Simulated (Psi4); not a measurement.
# HF/3-21G run of CH3In (SMILES C[In])

What is the vertical ionisation energy of CH3In at HF/3-21G? 

The results are computed with Psi4 1.11.

4 further runs of the same task are left out: 4 that didn't finish.

## 1. The molecule

The species is CH3In (5 atoms), meant as a singlet with charge 0. As SMILES, `C[In]`. The coordinates come from a PBE0-D4/def2-TZVP relaxation.

Bond lengths: C1–In2 2.238 Å, C1–H3 1.096 Å, C1–H4 1.096 Å, C1–H5 1.096 Å. Angles: In2–C1–H3 111.3°, In2–C1–H4 111.3°, In2–C1–H5 111.3°, H3–C1–H4 107.6°, H3–C1–H5 107.6°, H4–C1–H5 107.6°.

## 2. The energy at HF/3-21G

input.inp reads:

```
memory 2.2 GB

molecule system {
  C
  In 1 r2
  H 1 r3 2 a3
  H 1 r4 3 a4 2 d4
  H 1 r5 3 a5 4 d5

  r2 = 2.237599
  r3 = 1.095905
  a3 = 111.2562
  r4 = 1.095905
  a4 = 107.62869
  d4 = 122.12592
  r5 = 1.0959
  a5 = 107.62891
  d5 = 115.74742
  symmetry c1
}

set basis 3-21G
set puream true
set e_convergence 1e-09
set d_convergence 1e-08
set scf_type pk

E = energy("scf")
```

Launch:

```bash
$ psi4 input.inp input.out -n 1
```

input.out, cut to the lines that bear on the results:

```text
[...]
  Running in c1 symmetry.
[...]
  Nuclear repulsion =  106.644946719488303
[...]
  Multiplicity = 1
[...]
  Nalpha       = 29
  Nbeta        = 29
[...]
    Number of basis functions: 46
[...]
   @RHF iter   1: -5753.90077808778278   -4.00351e+00   1.13330e-02 DIIS/ADIIS
[...]
   @RHF iter  10: -5754.12276278365971   -1.81899e-12   3.54988e-09 DIIS
[...]
    Orbital Energies [Eh]
    ---------------------
    Doubly Occupied:
       1A   -991.663180     2A   -148.634050     3A   -138.064499
       4A   -138.064499     5A   -138.063854     6A    -29.518963
       7A    -25.058420     8A    -25.058419     9A    -25.054876
      10A    -17.460044    11A    -17.460044    12A    -17.456938
      13A    -17.456938    14A    -17.456320    15A    -11.117328
      16A     -4.966204    17A     -3.436009    18A     -3.436009
      19A     -3.425259    20A     -1.068489    21A     -1.068489
      22A     -1.058363    23A     -1.056307    24A     -1.056307
      25A     -0.889210    26A     -0.517464    27A     -0.517462
      28A     -0.433714    29A     -0.257924
[...]
  @RHF Final Energy: -5754.12276278365971
   => Energetics <=
    Nuclear Repulsion Energy =            106.6449467194883027
    One-Electron Energy =               -8159.9842521624013898
    Two-Electron Energy =                2299.2165426592532640
    Total Energy =                      -5754.1227627836597094
[...]
 Multipole Moments:
 ------------------------------------------------------------------------------------
     Multipole            Electronic (a.u.)      Nuclear  (a.u.)        Total (a.u.)
 ------------------------------------------------------------------------------------
 L = 1.  Multiply by 2.5417464519 to convert [e a0] to [Debye]
 Dipole X            :          0.0000149           -0.0000128            0.0000021
 Dipole Y            :         -0.0000013           -0.0000001           -0.0000014
 Dipole Z            :         10.6630053          -10.9368861           -0.2738808
 Magnitude           :                                                    0.2738808
[...]
```

It took 4.2 s on 1 thread of Intel Xeon at 2.50GHz (Skylake/Cascade Lake), shared host; peak memory 0.19 GiB.

## 3. The doublet cation

input.json reads:

```json
{
 "schema_name": "qcschema_input",
 "schema_version": 1,
 "molecule": {
  "schema_name": "qcschema_molecule",
  "schema_version": 2,
  "symbols": ["C", "In", "H", "H", "H"],
  "geometry": [-0.34538524, 0.13823347, -0.13337687, 3.35001199, -1.3406851, 1.2937254, -1.83862793, -0.07732759, 1.28529722, -0.94970076, -0.87027557, -1.83824998, -0.21629805, 2.15007369, -0.60737687],
  "molecular_charge": 1,
  "molecular_multiplicity": 2,
  "fix_symmetry": "c1"
 },
 "driver": "energy",
 "model": {
  "method": "hf",
  "basis": "3-21G"
 },
 "keywords": {
  "reference": "uhf",
  "puream": true,
  "e_convergence": 1e-09,
  "d_convergence": 1e-08,
  "scf_type": "pk",
  "maxiter": 100,
  "scf_properties": ["MULLIKEN_CHARGES", "LOWDIN_CHARGES", "QUADRUPOLE"]
 }
}
```

Launch:

```bash
$ psi4 --qcschema input.json -n 1 --memory 2200MB
```

stdout, cut to the lines that bear on the results:

```text
[...]
  Running in c1 symmetry.
[...]
  Nuclear repulsion =  106.644946707181049
[...]
  Multiplicity = 2
[...]
  Nalpha       = 29
  Nbeta        = 28
[...]
    Number of basis functions: 46
[...]
   @UHF iter   1: -5753.73813489421718   -3.84086e+00   1.06257e-02 DIIS/ADIIS
[...]
   @UHF iter  13: -5753.89093535067514   -1.81899e-12   3.67508e-09 DIIS
[...]
   @S^2 Observed:                8.000453809E-01
[...]
  @UHF Final Energy: -5753.89093535067514
   => Energetics <=
    Nuclear Repulsion Energy =            106.6449467071810489
    One-Electron Energy =               -8144.6706385913166741
    Two-Electron Energy =                2284.1347565334613137
    Total Energy =                      -5753.8909353506751359
  UHF NO Occupations:
  HONO-2 :   27  A 1.9996576
  HONO-1 :   28  A 1.9759156
[...]
 Multipole Moments:
 ------------------------------------------------------------------------------------
     Multipole            Electronic (a.u.)      Nuclear  (a.u.)        Total (a.u.)
 ------------------------------------------------------------------------------------
 L = 1.  Multiply by 2.5417464519 to convert [e a0] to [Debye]
 Dipole X            :          9.4124204           -9.5581496           -0.1457293
 Dipole Y            :         -3.7668925            3.8252121            0.0583196
 Dipole Z            :          3.6349266           -3.6912060           -0.0562794
 Magnitude           :                                                    0.1667500
 L = 2.  Multiply by 1.3450342976 to convert [e a0^2] to [Debye ang]
 Quadrupole XX       :       -138.3532683          120.2433876          -18.1098807
 Quadrupole XY       :         45.4321278          -45.8857649           -0.4536371
[...]
  Mulliken Charges: (a.u.)
   Center  Symbol    Alpha    Beta     Spin     Total
       1     C     3.79668  3.15351  0.64317 -0.95019
       2    IN    24.19703 23.73851  0.45853  1.06446
       3     H     0.33543  0.36933 -0.03390  0.29524
       4     H     0.33543  0.36933 -0.03390  0.29524
       5     H     0.33543  0.36933 -0.03390  0.29525
   Total alpha = 29.00000, Total beta = 28.00000, Total charge =  1.00000
  Lowdin Charges: (a.u.)
   Center  Symbol    Alpha    Beta     Spin     Total
       1     C     3.49063  2.96917  0.52145 -0.45980
[...]
```

The result, in JSON:

```text
{
 "driver": "energy",
 "model": {
  "method": "hf",
  "basis": "3-21G"
 },
 "success": true,
 "return_result": -5753.890935350675,
 "properties": {
  "calcinfo_nbasis": 46,
  "calcinfo_nmo": 46,
  "calcinfo_nalpha": 29,
  "calcinfo_nbeta": 28,
  "calcinfo_natom": 5,
  "nuclear_repulsion_energy": 106.64494670718105,
  "return_energy": -5753.890935350675,
  "scf_one_electron_energy": -8144.670638591317,
  "scf_two_electron_energy": 2284.1347565334613,
  "scf_dipole_moment": [-0.14572926069783598, 0.058319587973203024, -0.056279418622843025],
  "scf_total_energy": -5753.890935350675,
  "scf_iterations": 13
 }
}
```

Wall time 3.9 s (1 thread of Intel Xeon at 2.50GHz (Skylake/Cascade Lake), shared host); peak memory 0.19 GiB.

## 4. Outcome

At HF/3-21G:

| quantity | value |
| --- | --- |
| singlet CH3In: total energy | -5754.12276 Eh |
| singlet CH3In: dipole moment | 0.70 D |
| singlet CH3In: HOMO energy | -7.02 eV |
| singlet CH3In: LUMO energy | 1.00 eV |
| singlet CH3In: HOMO–LUMO gap | 8.02 eV |
| doublet cation: total energy | -5753.89094 Eh |
| doublet cation: HOMO energy (highest over α and β) | -14.88 eV |
| doublet cation: LUMO energy (lowest over α and β) | -5.64 eV |
| doublet cation: ⟨S²⟩ | 0.800 |
| vertical ionisation energy (to the doublet cation) | 6.308 eV |

Removing an electron at fixed nuclei costs 6.31 eV (609 kJ/mol). −ε(HOMO) before ionisation, 7.02 eV, is 0.71 eV above this ionisation energy. Relativity is left out (singlet CH3In) although the molecule holds a heavy atom. Relativity is left out (doublet cation) although the molecule holds a heavy atom.
